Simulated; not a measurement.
# Zr3SiO8: the cell at several levels of theory, part 2 of 3

The system is Zr3SiO8 in the tetragonal host structure, a generated structure that needn't be the ground state.

Plane waves. Earlier steps stand in the parts before.

### 3 r2SCAN: cell and atoms

The cell of step 2 is the starting point.

input.yaml reads:

```yaml
crystal:
  lattice:
    - [3.4679373554, 0.0, 0.0]
    - [0.0, 7.1413267291, 0.0]
    - [0.0, 0.0, 5.4654403005]
  atoms:
    - { symbol: Zr, position: [0.0, 0.7428679584, -0.0095102763] }
    - { symbol: Si, position: [0.5, 0.0, 0.5246492071] }
    - { symbol: O, position: [0.5, 0.7843515114, 0.6576926126] }
    - { symbol: O, position: [0.5, 0.7347644602, 0.1768708235] }
    - { symbol: O, position: [0.0, 0.0, 0.4006979526] }
    - { symbol: O, position: [0.0, 0.0, 0.8906357892] }
    - { symbol: Zr, position: [0.0, 0.2571320416, -0.0095102763] }
    - { symbol: Zr, position: [0.5, 0.5, 0.475697458] }
    - { symbol: O, position: [0.5, 0.2156484886, 0.6576926126] }
    - { symbol: O, position: [0.5, 0.2652355398, 0.1768708235] }
    - { symbol: O, position: [0.0, 0.5, 0.2881203999] }
    - { symbol: O, position: [0.0, 0.5, 0.7700928734] }
kpoints:
  mp_grid: { grid: [6, 4, 4] }
hamiltonian:
  xc: r2scan
scf:
  occupations: { method: fermi_dirac, width: 0.02 }
relax:
  f_tol: 0.005
  cell: {}
```

The log of the run:

```text
Engine: dft, x86_64-unknown-linux-gnu
Pseudopotentials: kind: paw
Pseudopotential: Zr, paw, valence charge 12, recommended cutoff 500 eV (meta_gga), Zr.paw
Pseudopotential: Si, paw, valence charge 4, recommended cutoff 500 eV (meta_gga), Si.paw
Pseudopotential: O, paw, valence charge 6, recommended cutoff 500 eV (meta_gga), O.paw
Functional definition: r2SCAN
  parameter k0 = 0.174
  parameter k1 = 0.065
  parameter a1 = 4.9479
  exchange = r2scan_x(k0 = k0, k1 = k1, a1 = a1)
  correlation = r2scan_c
Crystal: 12 atoms, lattice volume = 135.355 Å³
Basis set: ecut = 500 eV, 3445 PW (Γ), exchange–correlation on 108×216×160 points (64 copies of the dense FFT grid, shifted against one another)
Bands: 56, of which v1, the nominal top of the filled ones, is band 44 counted from 1 (43 counted from 0)
Symmetry: 4 space group operations
Space group: Pmm2 (ITA 25), of the structure as read, at distance tolerance 5.1e-5 Å
k-points: 36 of 96 (time reversal used)
Non-local potential: Zr, projectors of the file, l = 0: 3, l = 1: 2, l = 2: 2, l = 3: 2
Non-local potential: Si, projectors of the file, l = 0: 2, l = 1: 2, l = 2: 2
Non-local potential: O, projectors of the file, l = 0: 2, l = 1: 2, l = 2: 1
PAW form: soft (Blöchl's): semilocal exchange-correlation on the pseudo side does not see the compensation charge
PAW frozen core: Zr, regenerated for the run's functional (the file was generated under x = pbe(κ = 0.804, μ = 0.2195149727645171), c = pbe(β = 0.06672455060314922))
PAW frozen core: Si, regenerated for the run's functional (the file was generated under x = pbe(κ = 0.804, μ = 0.2195149727645171), c = pbe(β = 0.06672455060314922))
PAW frozen core: O, regenerated for the run's functional (the file was generated under x = pbe(κ = 0.804, μ = 0.2195149727645171), c = pbe(β = 0.06672455060314922))
PAW one-centre angular grid: Zr, 590 points (default); XC on 160 Gauss nodes
PAW one-centre angular grid: Si, 302 points (default); XC on 160 Gauss nodes
PAW one-centre angular grid: O, 302 points (default); XC on 160 Gauss nodes
Initial density: superposition of atomic densities (neutral atoms: chi_scale 0, normalization atom), corrected by the library's trained network
Initial wavefunctions: pseudopotential atomic-orbital guess
Functional: x = r2scan, c = r2scan; τ floored in thin density (d = 2e-4 eV/Å³)
SCF iter   1: F=—  HF=-17791.264466 eV  |F-HF|=—  |Δ(HF+E_count)|=         —  Δρ=1.41e-2  dr2=3.22e-1  dr2_τ=7.63e-1  ethr=1.77e-3  ⟨swp⟩=6.3  Hψ=7565  notcnv=0  defer=12
preconditioner: auto → Resta (q_TF=auto, 2.539 Å⁻¹)  ε∞=3.8  [insulator: Δε(μ)=3.642 eV  Ē_g=17.230 eV  σ=0.020 eV  W_gap=1.00  n_scr=42 (ndim 8)  ℏωp=28.9 eV  f_vac=0.009  D(μ)=0.00/eV (n_scr^D=0)  ε∞_Penn≈3.8]
SCF iter   2: F=—  HF=-17791.484465 eV  |F-HF|=—  |Δ(HF+E_count)|=   2.20e-1  Δρ=6.70e-3  dr2=3.17e-2  dr2_τ=1.10e-2  ethr=3.66e-4  ⟨swp⟩=2.0  Hψ=3669  notcnv=0  defer=189
SCF iter   3: F=—  HF=-17791.482829 eV  |F-HF|=—  |Δ(HF+E_count)|=   1.64e-3  Δρ=2.81e-3  dr2=6.87e-3  dr2_τ=7.19e-4  ethr=3.60e-5  ⟨swp⟩=2.2  Hψ=3079  notcnv=0  defer=81
automatic band count: iteration 3 solves 53 bands in place of 56: the levels show a gap, and the empty bands left out lie too high to hold charge; the band table lists the bands solved (type scf.n_extra_bands for more)
SCF iter   4: F=—  HF=-17791.482442 eV  |F-HF|=—  |Δ(HF+E_count)|=   3.87e-4  Δρ=7.01e-4  dr2=5.00e-4  dr2_τ=1.04e-4  ethr=7.81e-6  ⟨swp⟩=2.0  Hψ=3235  notcnv=0  defer=81
SCF iter   5: F=—  HF=-17791.482388 eV  |F-HF|=—  |Δ(HF+E_count)|=   5.44e-5  Δρ=2.31e-4  dr2=5.81e-5  dr2_τ=9.25e-6  ethr=5.68e-7  ⟨swp⟩=2.0  Hψ=2977  notcnv=0  defer=81
SCF iter   6: F=—  HF=-17791.482392 eV  |F-HF|=—  |Δ(HF+E_count)|=   4.12e-6  Δρ=6.43e-5  dr2=4.95e-6  dr2_τ=4.69e-7  ethr=6.60e-8  ⟨swp⟩=2.0  Hψ=2705  notcnv=0  defer=81
SCF iter   7: F=—  HF=-17791.482394 eV  |F-HF|=—  |Δ(HF+E_count)|=   1.65e-6  Δρ=3.54e-5  dr2=1.35e-6  dr2_τ=1.98e-7  ethr=5.63e-9  ⟨swp⟩=2.0  Hψ=2967  notcnv=0  defer=81
SCF iter   8: F=-17791.482394 eV  HF=-17791.482394 eV  |F-HF|=2.58e-8  |Δ(HF+E_count)|=   1.84e-7  Δρ=8.44e-6  dr2=9.90e-8  dr2_τ=6.33e-9  ethr=1.14e-10  ⟨swp⟩=3.0  Hψ=8136  notcnv=0
SCF 1 converged in 8 iterations: F = -17791.482394 eV  dr2 = 9.90e-8
relax step   1: F+E_penalty+E_count = -17791.48239361 eV  Δ(F+E_penalty+E_count) = +0.000e0 eV  max|allowed force component| = 2.997e-1 eV/Å  Δτ_max = 0.0000 Å  P = -4.536 GPa  Ω = 135.355 Å³  (8 SCF iters, dr2 threshold 1.00e-7 eV, accepted)
Crystal: 12 atoms, lattice volume = 131.943 Å³
Basis set: ecut = 500 eV, 3355 PW (Γ), exchange–correlation on 108×216×160 points (64 copies of the dense FFT grid, shifted against one another)
Initial density: handed on by an earlier stage of this run
Initial wavefunctions: those handed on with the density
iter 1 solved again at ethr=2.69e-5 eV; its pass at ethr=3.10e-3 eV (dr2=2.37e-2 eV) is discarded
SCF iter   1: F=—  HF=-17791.485214 eV  |F-HF|=—  |Δ(HF+E_count)|=         —  Δρ=3.91e-3  dr2=2.46e-2  dr2_τ=8.17e-2  ethr=2.69e-5  ⟨swp⟩=2.2  Hψ=8927  notcnv=0
automatic band count: iteration 1 solves 51 bands in place of 56: the levels show a gap, and the empty bands left out lie too high to hold charge; the band table lists the bands solved (type scf.n_extra_bands for more)
preconditioner: auto → Resta (q_TF=auto, 2.550 Å⁻¹)  ε∞=4.2  [insulator: Δε(μ)=3.419 eV  Ē_g=16.397 eV  σ=0.020 eV  W_gap=1.00  n_scr=42 (ndim 8)  ℏωp=29.3 eV  f_vac=0.006  D(μ)=0.00/eV (n_scr^D=0)  ε∞_Penn≈4.2]
SCF iter   2: F=—  HF=-17791.522463 eV  |F-HF|=—  |Δ(HF+E_count)|=   3.72e-2  Δρ=1.66e-3  dr2=5.49e-3  dr2_τ=3.23e-4  ethr=2.69e-5  ⟨swp⟩=2.4  Hψ=3226  notcnv=0
SCF iter   3: F=—  HF=-17791.521560 eV  |F-HF|=—  |Δ(HF+E_count)|=   9.02e-4  Δρ=5.91e-4  dr2=6.68e-4  dr2_τ=7.88e-5  ethr=6.23e-6  ⟨swp⟩=2.3  Hψ=2966  notcnv=0
SCF iter   4: F=—  HF=-17791.521489 eV  |F-HF|=—  |Δ(HF+E_count)|=   7.11e-5  Δρ=2.36e-4  dr2=6.08e-5  dr2_τ=7.30e-6  ethr=7.59e-7  ⟨swp⟩=2.0  Hψ=2713  notcnv=0
SCF iter   5: F=—  HF=-17791.521496 eV  |F-HF|=—  |Δ(HF+E_count)|=   6.23e-6  Δρ=9.98e-5  dr2=1.08e-5  dr2_τ=1.98e-6  ethr=6.91e-8  ⟨swp⟩=2.0  Hψ=2965  notcnv=0
SCF iter   6: F=-17791.521495 eV  HF=-17791.521495 eV  |F-HF|=2.11e-7  |Δ(HF+E_count)|=   6.53e-7  Δρ=2.69e-5  dr2=7.12e-7  dr2_τ=9.45e-8  ethr=1.36e-9  ⟨swp⟩=3.3  Hψ=8111  notcnv=0
SCF 2 converged in 6 iterations: F = -17791.521495 eV  dr2 = 7.12e-7
relax step   2: F+E_penalty+E_count = -17791.52149464 eV  Δ(F+E_penalty+E_count) = -3.910e-2 eV  max|allowed force component| = 2.256e-1 eV/Å  Δτ_max = 0.0119 Å  P = +0.451 GPa  Ω = 131.943 Å³  energy of the carried Pulay correction = +2.345e-3 eV  (6 SCF iters, dr2 threshold 1.20e-6 eV, accepted)
Crystal: 12 atoms, lattice volume = 132.313 Å³
iter 1 solved again at ethr=3.15e-6 eV; its pass at ethr=3.10e-3 eV (dr2=2.77e-3 eV) is discarded
SCF iter   1: F=—  HF=-17791.523086 eV  |F-HF|=—  |Δ(HF+E_count)|=         —  Δρ=1.47e-3  dr2=2.73e-3  dr2_τ=2.04e-2  ethr=3.15e-6  ⟨swp⟩=2.1  Hψ=8871  notcnv=0
automatic band count: iteration 1 solves 51 bands in place of 56: the levels show a gap, and the empty bands left out lie too high to hold charge; the band table lists the bands solved (type scf.n_extra_bands for more)
preconditioner: auto → Resta (q_TF=auto, 2.549 Å⁻¹)  ε∞=4.2  [insulator: Δε(μ)=3.495 eV  Ē_g=16.375 eV  σ=0.020 eV  W_gap=1.00  n_scr=42 (ndim 8)  ℏωp=29.2 eV  f_vac=0.009  D(μ)=0.00/eV (n_scr^D=0)  ε∞_Penn≈4.2]
SCF iter   2: F=—  HF=-17791.526134 eV  |F-HF|=—  |Δ(HF+E_count)|=   3.05e-3  Δρ=6.77e-4  dr2=4.83e-4  dr2_τ=5.34e-5  ethr=3.10e-6  ⟨swp⟩=2.0  Hψ=3505  notcnv=0
SCF iter   3: F=—  HF=-17791.526144 eV  |F-HF|=—  |Δ(HF+E_count)|=   9.59e-6  Δρ=2.69e-4  dr2=8.17e-5  dr2_τ=1.04e-5  ethr=5.49e-7  ⟨swp⟩=2.0  Hψ=2737  notcnv=0
SCF iter   4: F=—  HF=-17791.526146 eV  |F-HF|=—  |Δ(HF+E_count)|=   2.31e-6  Δρ=6.35e-5  dr2=4.72e-6  dr2_τ=3.77e-7  ethr=9.28e-8  ⟨swp⟩=2.0  Hψ=2720  notcnv=0
SCF iter   5: F=-17791.526147 eV  HF=-17791.526148 eV  |F-HF|=4.21e-7  |Δ(HF+E_count)|=   1.75e-6  Δρ=2.64e-5  dr2=7.77e-7  dr2_τ=1.26e-7  ethr=1.36e-9  ⟨swp⟩=5.0  Hψ=6949  notcnv=0
SCF 3 converged in 5 iterations: F = -17791.526147 eV  dr2 = 7.77e-7
relax step   3: F+E_penalty+E_count = -17791.52614735 eV  Δ(F+E_penalty+E_count) = -4.653e-3 eV  max|allowed force component| = 7.871e-2 eV/Å  Δτ_max = 0.0129 Å  P = +0.022 GPa  Ω = 132.313 Å³  energy of the carried Pulay correction = +2.087e-3 eV  (5 SCF iters, dr2 threshold 1.20e-6 eV, accepted)
[... from here on, the SCF cycles and remarks between the steps are left out ...]
relax step   4: F+E_penalty+E_count = -17791.52701983 eV  Δ(F+E_penalty+E_count) = -8.725e-4 eV  max|allowed force component| = 6.107e-2 eV/Å  Δτ_max = 0.0042 Å  P = -0.098 GPa  Ω = 132.363 Å³  energy of the carried Pulay correction = +2.053e-3 eV  (5 SCF iters, dr2 threshold 3.87e-7 eV, accepted)
relax step   5: F+E_penalty+E_count = -17791.52755389 eV  Δ(F+E_penalty+E_count) = -5.341e-4 eV  max|allowed force component| = 4.634e-2 eV/Å  Δτ_max = 0.0051 Å  P = -0.034 GPa  Ω = 132.342 Å³  energy of the carried Pulay correction = +2.068e-3 eV  (5 SCF iters, dr2 threshold 2.33e-7 eV, accepted)
relax step   6: F+E_penalty+E_count = -17791.52838204 eV  Δ(F+E_penalty+E_count) = -8.282e-4 eV  max|allowed force component| = 1.288e-1 eV/Å  Δτ_max = 0.0363 Å  P = +0.067 GPa  Ω = 132.274 Å³  energy of the carried Pulay correction = +2.115e-3 eV  (7 SCF iters, dr2 threshold 1.34e-7 eV, accepted)
relax step   7: F+E_penalty+E_count = -17791.52940790 eV  Δ(F+E_penalty+E_count) = -1.026e-3 eV  max|allowed force component| = 4.571e-2 eV/Å  Δτ_max = 0.0068 Å  P = +0.027 GPa  Ω = 132.339 Å³  energy of the carried Pulay correction = +2.070e-3 eV  (5 SCF iters, dr2 threshold 1.04e-6 eV, accepted)
relax step   8: F+E_penalty+E_count = -17791.52982234 eV  Δ(F+E_penalty+E_count) = -4.144e-4 eV  max|allowed force component| = 3.765e-2 eV/Å  Δτ_max = 0.0171 Å  P = +0.019 GPa  Ω = 132.400 Å³  energy of the carried Pulay correction = +2.027e-3 eV  (7 SCF iters, dr2 threshold 1.60e-7 eV, accepted)
relax step   9: F+E_penalty+E_count = -17791.53023358 eV  Δ(F+E_penalty+E_count) = -4.112e-4 eV  max|allowed force component| = 2.436e-2 eV/Å  Δτ_max = 0.0034 Å  P = +0.039 GPa  Ω = 132.393 Å³  energy of the carried Pulay correction = +2.032e-3 eV  (5 SCF iters, dr2 threshold 8.86e-8 eV, accepted)
relax step  10: F+E_penalty+E_count = -17791.53036974 eV  Δ(F+E_penalty+E_count) = -1.362e-4 eV  max|allowed force component| = 1.707e-2 eV/Å  Δτ_max = 0.0108 Å  P = +0.053 GPa  Ω = 132.453 Å³  energy of the carried Pulay correction = +1.991e-3 eV  (7 SCF iters, dr2 threshold 6.32e-8 eV, accepted)
relax step  11: F+E_penalty+E_count = -17791.53034595 eV  Δ(F+E_penalty+E_count) = +2.380e-5 eV  max|allowed force component| = 9.106e-3 eV/Å  Δτ_max = 0.0010 Å  P = -0.040 GPa  Ω = 132.511 Å³  energy of the carried Pulay correction = +1.951e-3 eV  (5 SCF iters, dr2 threshold 1.82e-8 eV, accepted)
relax step  12: F+E_penalty+E_count = -17791.53037795 eV  Δ(F+E_penalty+E_count) = -3.201e-5 eV  max|allowed force component| = 1.896e-3 eV/Å  Δτ_max = 0.0010 Å  P = -0.004 GPa  Ω = 132.481 Å³  energy of the carried Pulay correction = +1.971e-3 eV  (5 SCF iters, dr2 threshold 7.82e-9 eV, accepted)
Basis set: ecut = 500 eV, 3377 PW (Γ), exchange–correlation on 100×216×160 points (64 copies of the dense FFT grid, shifted against one another)
Initial wavefunctions: pseudopotential atomic-orbital guess (no wavefunctions were taken with the density)
iter 1 solved again at ethr=9.26e-8 eV; its pass at ethr=3.10e-3 eV (dr2=8.15e-5 eV) is discarded
SCF iter   1: F=—  HF=-17791.528268 eV  |F-HF|=—  |Δ(HF+E_count)|=         —  Δρ=8.35e-5  dr2=8.94e-7  dr2_τ=5.45e-6  ethr=9.26e-8  ⟨swp⟩=3.4  Hψ=13701  notcnv=0
preconditioner: auto → Resta (q_TF=auto, 2.548 Å⁻¹)  ε∞=3.9  [insulator: Δε(μ)=3.469 eV  Ē_g=17.180 eV  σ=0.020 eV  W_gap=1.00  n_scr=42 (ndim 8)  ℏωp=29.2 eV  f_vac=0.010  D(μ)=0.00/eV (n_scr^D=0)  ε∞_Penn≈3.9]
SCF iter   2: F=—  HF=-17791.528401 eV  |F-HF|=—  |Δ(HF+E_count)|=   1.32e-4  Δρ=4.34e-5  dr2=2.65e-7  dr2_τ=3.40e-7  ethr=1.02e-9  ⟨swp⟩=2.4  Hψ=3443  notcnv=0
SCF iter   3: F=—  HF=-17791.528401 eV  |F-HF|=—  |Δ(HF+E_count)|=   5.41e-7  Δρ=1.05e-5  dr2=9.68e-8  dr2_τ=2.26e-8  ethr=3.01e-10  ⟨swp⟩=2.0  Hψ=3312  notcnv=0
SCF iter   4: F=—  HF=-17791.528401 eV  |F-HF|=—  |Δ(HF+E_count)|=   1.90e-8  Δρ=1.76e-6  dr2=2.74e-9  dr2_τ=4.06e-10  ethr=1.10e-10  ⟨swp⟩=2.0  Hψ=2928  notcnv=0
SCF iter   5: F=-17791.528401 eV  HF=-17791.528401 eV  |F-HF|=3.64e-12  |Δ(HF+E_count)|=  7.35e-10  Δρ=3.63e-7  dr2=6.57e-11  dr2_τ=2.45e-11  ethr=1.00e-12  ⟨swp⟩=3.7  Hψ=8605  notcnv=0
SCF 13 converged in 5 iterations: F = -17791.528401 eV  dr2 = 6.57e-11
relax step  13: F+E_penalty+E_count = -17791.52840120 eV  Δ(F+E_penalty+E_count) = +1.977e-3 eV  max|allowed force component| = 1.831e-3 eV/Å  Δτ_max = 0.0000 Å  P = +0.007 GPa  Ω = 132.481 Å³  stress off target by 9.73e-3 GPa  SCF on the basis re-selected at this cell (its energy is not comparable with the rows above)  (5 SCF iters)
basis re-selected at this cell: Δ(F+E_penalty+E_count) = +1.977e-3 eV, ΔP = +0.011 GPa vs the last step (what re-selecting the basis moved, of the pressure what is left beyond the Pulay correction that the steps carried, after the strain that the cell walked since its last selection, with what the two solves' SCF thresholds leave and, on support functions, any second-order correction that the steps lacked; it is no measure of the basis error at this ecutwfc). The dense FFT grid was sized anew with the basis: this SCF ran on 25×54×40 points, the steps before it on 27×54×40, so part of this shift can come from that change (see relax.cell in the input reference). This SCF's stress stands 9.73e-3 GPa from its target on what of the cell is left free (relax.cell.stress_tol is 5.00e-2 GPa) and its largest allowed force component is 1.83e-3 eV/Å (relax.f_tol is 5.00e-3 eV/Å): within both
SCF converged after 5 iterations
Free energy (F): -17791.528401 eV
Harris-Foulkes:  -17791.528401 eV  (|F-HF|=3.64e-12)
Internal energy: -17791.528401 eV  (E = F + TS)
E sigma→0 (E₀):  -17791.528401 eV
Fermi energy:    11.731144 eV
--- Per-component energies (eV) ---
  E_band       = -332.414169
  E_kinetic    = 2471.010090
  E_local      = -4565.853626  (includes V_loc(G=0)·N_el)
  E_nonlocal   = 625.251976
  E_hartree    = 1561.127765
  E_xc         = -1115.676812
  E_vxc        = -1542.468389  (∫ρ·V_xc dr)
  E_paw        = -10709.575649  (= ΣΔE_a)
  E_vpaw       = -536.770132  (= ΣTr[D̂ρ^β])
  E_aug_tail   = 0.008319  (compensation charges beyond the density's cutoff)
  E_vtau       = 94.151821  (kinetic-family band-sum trace: ∫τ·v_τ [+ j·A + Jᵃ·Aᵃ] dr)
  E_ewald      = -6056.994278
  E_core_change = -0.826185  (= ΣΔE_core)
  E_smearing   = -0.000000  (= −TS)
  E_closure    = -0.000000  (closes the sum)
  Σ components = -17791.528401   (vs F -17791.528401, Δ=0.00e0)
--- Forces (eV/Å), atoms counted from 1 ---
  atom   1  Zr     0.00000000     0.00183075    -0.00057467
  atom   2  Si     0.00000000     0.00000000    -0.00089683
  atom   3  O      0.00000000    -0.00011356    -0.00013307
  atom   4  O      0.00000000    -0.00070975    -0.00000215
  atom   5  O      0.00000000     0.00000000     0.00130740
  atom   6  O      0.00000000     0.00000000    -0.00042860
  atom   7  Zr     0.00000000    -0.00183075    -0.00057467
  atom   8  Zr     0.00000000     0.00000000     0.00133350
  atom   9  O      0.00000000     0.00011356    -0.00013307
  atom  10  O      0.00000000     0.00070975    -0.00000215
  atom  11  O      0.00000000     0.00000000    -0.00179501
  atom  12  O      0.00000000     0.00000000     0.00174992
  max |Σ_I F_I| component: 1.49e-4 eV/Å
--- Stress (GPa, compression-positive) ---
        0.005722       0.000000       0.000000
        0.000000       0.006595       0.000000
        0.000000       0.000000       0.009729
  P = ⅓ Tr σ = 0.0073 GPa (0.073 kbar)
--- Band table (eV; the first three rows and the last of 36) ---
  k-point 0: bands = ["-39.9380", "-38.9885", "-38.9662", "-17.5835", "-17.2546", "-17.1721", "-17.1075", "-16.5556", "-16.5455", "-16.3922", "-16.2773", "-16.2565", "-9.7717", "-8.7307", "-8.5716", "-7.7547", "-7.6546", "-7.5502", "-7.4638", "-6.5814", "3.9827", "4.2314", "4.4661", "4.8312", "4.8769", "4.9142", "5.5963", "5.7430", "6.1025", "6.5250", "6.9276", "7.0797", "7.3141", "7.9141", "7.9995", "8.0623", "8.0788", "8.1421", "8.5576", "8.6626", "8.7119", "9.2726", "9.5708", "9.9685", "13.4519", "14.2971", "14.5897", "14.9323", "15.2541", "15.2879", "16.0355", "16.2183", "16.8988", "17.2671", "17.5591", "18.0496"]
  k-point 1: bands = ["-39.9378", "-38.9888", "-38.9662", "-17.5881", "-17.2742", "-17.1709", "-17.0625", "-16.5971", "-16.5341", "-16.3909", "-16.2787", "-16.2564", "-9.6281", "-8.7376", "-8.5380", "-7.9860", "-7.6799", "-7.6032", "-7.4127", "-6.5349", "4.0064", "4.4469", "4.6926", "4.7231", "5.0783", "5.3119", "5.4618", "5.9649", "6.2598", "6.3809", "6.5989", "6.9088", "7.4933", "7.6577", "7.6648", "7.8851", "8.1284", "8.1999", "8.2587", "8.4851", "8.9658", "9.2933", "9.5314", "9.5829", "13.6141", "14.3321", "14.6032", "14.9714", "15.1737", "15.5764", "16.0196", "16.2774", "16.6327", "17.2859", "17.8664", "18.4589"]
  k-point 2: bands = ["-39.9375", "-38.9890", "-38.9662", "-17.5920", "-17.2927", "-17.1696", "-17.0076", "-16.6593", "-16.5141", "-16.3893", "-16.2801", "-16.2564", "-9.4635", "-8.6597", "-8.5002", "-8.3287", "-7.6659", "-7.6602", "-7.3862", "-6.4977", "4.0530", "4.7007", "4.7902", "4.9848", "5.1379", "5.1825", "6.0219", "6.2644", "6.4130", "6.4868", "6.5774", "6.7659", "6.7687", "6.9175", "7.3135", "7.6260", "8.3177", "8.3727", "8.3887", "8.4637", "8.9474", "9.0983", "9.3050", "9.6036", "13.7642", "14.3734", "14.6300", "15.0018", "15.0512", "15.7939", "15.8321", "16.5338", "16.6868", "17.1642", "17.9004", "18.8499"]
  k-point 35: bands = ["-39.9044", "-38.9463", "-38.9426", "-17.9438", "-17.3975", "-17.2379", "-16.9839", "-16.9075", "-16.8308", "-16.6743", "-16.4037", "-16.3544", "-8.8149", "-8.6114", "-8.2810", "-7.9818", "-7.5453", "-7.0762", "-7.0081", "-6.6754", "2.1462", "4.7153", "4.7716", "5.2276", "5.4538", "5.4857", "5.5771", "6.0523", "6.5647", "6.6648", "6.7876", "6.8602", "6.9060", "7.2781", "7.4977", "8.1949", "8.2515", "8.3005", "8.4219", "8.5567", "8.5802", "8.9693", "9.4951", "9.5603", "14.5296", "14.6976", "15.0719", "15.4122", "15.7711", "15.8565", "15.9751", "16.2287", "16.5258", "17.0153", "17.1368", "17.6964"]
--- Relaxed structure (12 steps of the walk, 12 accepted, 1 SCFs on fresh bases) ---
  F+E_penalty+E_count = -17791.52840120 eV   max|allowed force component| = 1.831e-3 eV/Å   (the final SCF, on the basis selected at the relaxed cell)
  cell:  # Å, volume = 132.4809 Å³
    - [3.4239380049048993, 0.0, 0.0]
    - [0.0, 7.151707893454366, 0.0]
    - [0.0, 0.0, 5.4102547676108275]
  atoms:
    - { symbol: Zr, position: [-1.7499409245081995e-34, 0.7419222107954854, -0.014557720088823972] }
    - { symbol: Si, position: [0.49999999999999994, 1.9531117574113025e-20, 0.5280844508084815] }
    - { symbol: O, position: [0.49999999999999994, 0.7858386456204579, 0.6616233579732876] }
    - { symbol: O, position: [0.49999999999999994, 0.7357187787869054, 0.1792712477326386] }
    - { symbol: O, position: [4.7147168709890325e-35, 1.9531117574113025e-20, 0.41093929412280317] }
    - { symbol: O, position: [4.7147168709890325e-35, 1.9531117574113025e-20, 0.8999400469924326] }
    - { symbol: Zr, position: [-1.7846504965645605e-34, 0.2580777892045148, -0.014557720088823972] }
    - { symbol: Zr, position: [0.49999999999999994, 0.49999999999999994, 0.47032293980757256] }
    - { symbol: O, position: [0.49999999999999994, 0.21416135437954195, 0.6616233579732876] }
    - { symbol: O, position: [0.49999999999999994, 0.26428122121309466, 0.1792712477326386] }
    - { symbol: O, position: [4.7147168709890325e-35, 0.49999999999999994, 0.27723668105749566] }
    - { symbol: O, position: [4.7147168709890325e-35, 0.49999999999999994, 0.7608028157770089] }
```

Wall time 65 s (1 × NVIDIA H100 80GB HBM3 with 2 threads of AMD EPYC 7R13 (Zen 3), shared host); peak host memory 1.2 GiB.

Step by step:

```csv
step,energy change (meV/atom),largest force (eV/Å),pressure (GPa),volume (Å³/atom)
1,0.0,0.2997,-4.54,11.280
2,-3.3,0.2256,0.45,10.995
3,-3.6,0.0787,0.02,11.026
4,-3.7,0.0611,-0.10,11.030
5,-3.8,0.0463,-0.03,11.028
6,-3.8,0.1288,0.07,11.023
7,-3.9,0.0457,0.03,11.028
8,-4.0,0.0377,0.02,11.033
9,-4.0,0.0244,0.04,11.033
10,-4.0,0.0171,0.05,11.038
11,-4.0,0.0091,-0.04,11.043
12,-4.0,0.0019,0.00,11.040
13,-3.8,0.0018,0.01,11.040
```

Step 13 solves the same cell on a plane-wave basis chosen anew, so the energy can jump there without a move.

The table lists every geometry solved, with passes on a fresh basis, whose energies don't compare exactly with the rows above.

|  | before | after | change |
| --- | --- | --- | --- |
| a (Å) | 3.468 | 3.424 | -1.27 % |
| b (Å) | 7.141 | 7.152 | +0.15 % |
| c (Å) | 5.465 | 5.410 | -1.01 % |
| volume (Å³/atom) | 11.280 | 11.040 | -2.12 % |
| shortest distance (Å) | 1.703 | 1.693 | -0.56 % |
| space group | Pmm2 | Pmm2 | same |

(Part 2 of 3 ends here.)
